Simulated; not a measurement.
**F on EuF2 (111)**

The task, for EuF2: cut and relax a (111) slab, then find where and how strongly F adsorbs.

Computed with an electronic-structure code (DFT PBE+U, scalar-relativistic, plane waves, PAW, unless a step's input says otherwise).

1 further run of the same task is left out (set aside as unsound or not needed).

### Step 1. Starting point

It takes space group Fm-3m (No. 225, cubic). The conventional cell has a = 5.906 Å, b = 5.906 Å, c = 5.906 Å, α = 90.00°, β = 90.00°, γ = 90.00°. Eu (site symmetry m-3m) is surrounded by 8 F at 2.56 Å. F (site symmetry -43m) has 4 Eu at 2.56 Å as nearest neighbours.

Structure file:

```
Eu F
1.0
     0.00000    2.95322    2.95322
     2.95322    0.00000    2.95322
     2.95322    2.95322    0.00000
Eu F
1 2
Direct
  0.00000 0.00000 0.00000
  0.25000 0.25000 0.25000
  0.75000 0.75000 0.75000
```

This cell was relaxed beforehand with the same method: volume 17.17 Å³/atom, gap on the mesh 2.54 eV, site moments up to 6.8 μB.

### Step 2. Seeding the f shells in the cell of the plane

Input file input.yaml:

```yaml
crystal:
  lattice:
    - [4.176482603, 0.0, 0.0]
    - [-2.0882413015, 3.6169400326, 0.0]
    - [2.0882413015, 1.2056466775, 3.4100837656]
  atoms:
    - { symbol: Eu, position: [0.0, 0.0, 0.0], spin: 7.47 }
    - { symbol: F, position: [0.5, 0.75, 0.75] }
    - { symbol: F, position: [0.5, 0.25, 0.25] }
basis:
  ecutwfc: 420
kpoints:
  mp_grid: { grid: [5, 5, 5] }
hamiltonian:
  xc: pbe
  hubbard: { sites: [{ species: Eu, l: f, u_eff: 6.0 }] }
scf:
  occupations: { method: gaussian, width: 0.05 }
output:
  forces: true
  stress: true
  eigenvalues: true
  hubbard: { sites: [{ species: Eu, l: f }] }
  populations: true
magnetization:
  spin_polarized: true
```

The run is started by

```bash
$ dft run input.yaml --threads 4 --pin off --max-ram 10240MiB --backend cpu --events-out ev --progress --plain --runs-dir out
```

The log of the run, cut to the lines that bear on the results:

```text
[...]
SCF converged after 12 iterations (7 of them in the search for the orbital order of the open f shells)
an eigenvalue changed by more than its tolerance at an iteration that met the thresholds in force, so the SCF went on 1 time: the last check found none over its tolerance
Magnetization: 7.0000 μB (19.0000 up, 12.0000 down)
Absolute magnetization: 7.0583 μB (∫|ρ↑−ρ↓|, with the PAW one-centre terms)
Spin contamination: 0.0052 ħ² per cell (⟨S²⟩ above its minimum at these occupations)
Per-site moments (μB) at R_I (Å): [(6.78739625193222, 1.0549946649875566), (-0.005399916956091004, 1.0549946649875566), (-0.00539991695609124, 1.0549946649875566)]
Free energy (F): -10388.839874 eV
[...]
Occupation matrices written to <dir>
--- Löwdin populations: 3 sites ---
  site symbol       q [e]    m [muB]
     0     Eu     16.1003     7.0111
     1      F      7.4280    -0.0079
     2      F      7.4280    -0.0079
  spilling = 0.001409 (of n_electrons = 31.000000)
--- Occupation matrices: 1 shell (run DFT+U table (all-electron-ortho-atomic); ε = 6.82e-4) ---
  Eu0 f_4F: site group Oh (m-3m)
  Eu0 f_4F up     Tr n = 6.9934  λ = 0.999 0.999 0.999 0.999 1.000 1.000 1.000  [4× z3 0.25 (T1u 0.75) T1u(0.75) | 3× x(x2-3y2) 0.33 (T2u 1.00) T2u(1.00)]
  Eu0 f_4F dn     Tr n = 0.0180  λ = 0.002 0.002 0.002 0.002 0.002 0.002 0.006  [6× xz2 0.17 (T1u 0.50) T1u(0.50) | z3 0.56 (A2u 1.00) A2u(1.00)]
  Tr n, λ and their labels are of the run-group-symmetrised matrices; stabiliser: 48 of 96 elements of G0×{1,Θ} (closed), max defect 7.4e-15 at τ = 1.4e-4
```

It took 2.8 s on 4 threads of Arm Neoverse V1, shared host; peak memory 0.36 GiB.

Its energy isn't used. 

### Step 3. Bulk reference on the slab's mesh

input.yaml: that of step 2 with these lines changed.

```diff
@@ -12,3 +12,4 @@
 kpoints:
-  mp_grid: { grid: [5, 5, 5] }
+  mp_grid: { grid: [9, 9, 8] }
+  band_path: { path: [VBM, CBM], npoints: 2 }
 hamiltonian:
@@ -18,2 +19,3 @@
   occupations: { method: gaussian, width: 0.05 }
+  lower_state_search: "off"
 output:
@@ -26 +28,7 @@
   spin_polarized: true
+checkpoint:
+  read: start.run
+  write: ck
+  compress: false
+  write_wavefunctions: false
+  write_every: 100000
```

The run is started by

```bash
$ dft run input.yaml --threads 4 --pin off --max-ram 10240MiB --backend cpu --events-out ev --progress --plain --runs-dir out
```

The log of the run, cut to the lines that bear on the results:

```text
[...]
SCF converged after 2 iterations
Magnetization: 7.0000 μB (19.0000 up, 12.0000 down)
Absolute magnetization: 7.0583 μB (∫|ρ↑−ρ↓|, with the PAW one-centre terms)
Spin contamination: 0.0052 ħ² per cell (⟨S²⟩ above its minimum at these occupations)
Per-site moments (μB) at R_I (Å): [(6.787387407083794, 1.0549946649875566), (-0.005399249525552734, 1.0549946649875566), (-0.0053992495255524835, 1.0549946649875566)]
[...]
  Eu0 f_4F: site group Oh (m-3m)
  Eu0 f_4F up     Tr n = 6.9934  λ = 0.999 0.999 0.999 0.999 1.000 1.000 1.000  [4× z3 0.25 (T1u 0.75) T1u(0.75) | 3× x(x2-3y2) 0.33 (T2u 1.00) T2u(1.00)]
  Eu0 f_4F dn     Tr n = 0.0180  λ = 0.002 0.002 0.002 0.002 0.002 0.002 0.006  [6× xz2 0.17 (T1u 0.50) T1u(0.50) | z3 0.56 (A2u 1.00) A2u(1.00)]
  Tr n, λ and their labels are of the run-group-symmetrised matrices; stabiliser: 48 of 96 elements of G0×{1,Θ} (closed), max defect 6.3e-8 at τ = 9.9e-5
```

Wall time 13 s (4 threads of Arm Neoverse V1, shared host); peak memory 0.76 GiB.

start.run is the saved state of the run that this one goes on from.

The bulk reference has the slab's in-plane cell, mesh and smearing. Its energy with the smearing taken to zero: -3462.9465 eV/atom.

### Step 4. The slab

Miller indices refer to the conventional cell of the relaxed bulk, Fm-3m (No. 225): a = 5.906 Å, b = 5.906 Å, c = 5.906 Å, α = 90.00°, β = 90.00°, γ = 90.00°.

A (111) slab, 8.5 Å thick as cut, with 17 Å of vacuum; its outer planes are F (top) and F (bottom).

The slab as cut. Its planes from the bottom up:

| plane | atoms per cell | height over the lowest (Å) |
| --- | --- | --- |
| 1 | F | 0.00 |
| 2 | Eu | 0.85 |
| 3 | F | 1.71 |
| 4 | F | 3.41 |
| 5 | Eu | 4.26 |
| 6 | F | 5.12 |
| 7 | F | 6.82 |
| 8 | Eu | 7.67 |
| 9 | F | 8.53 |

(Part 1 of 4 ends here.)
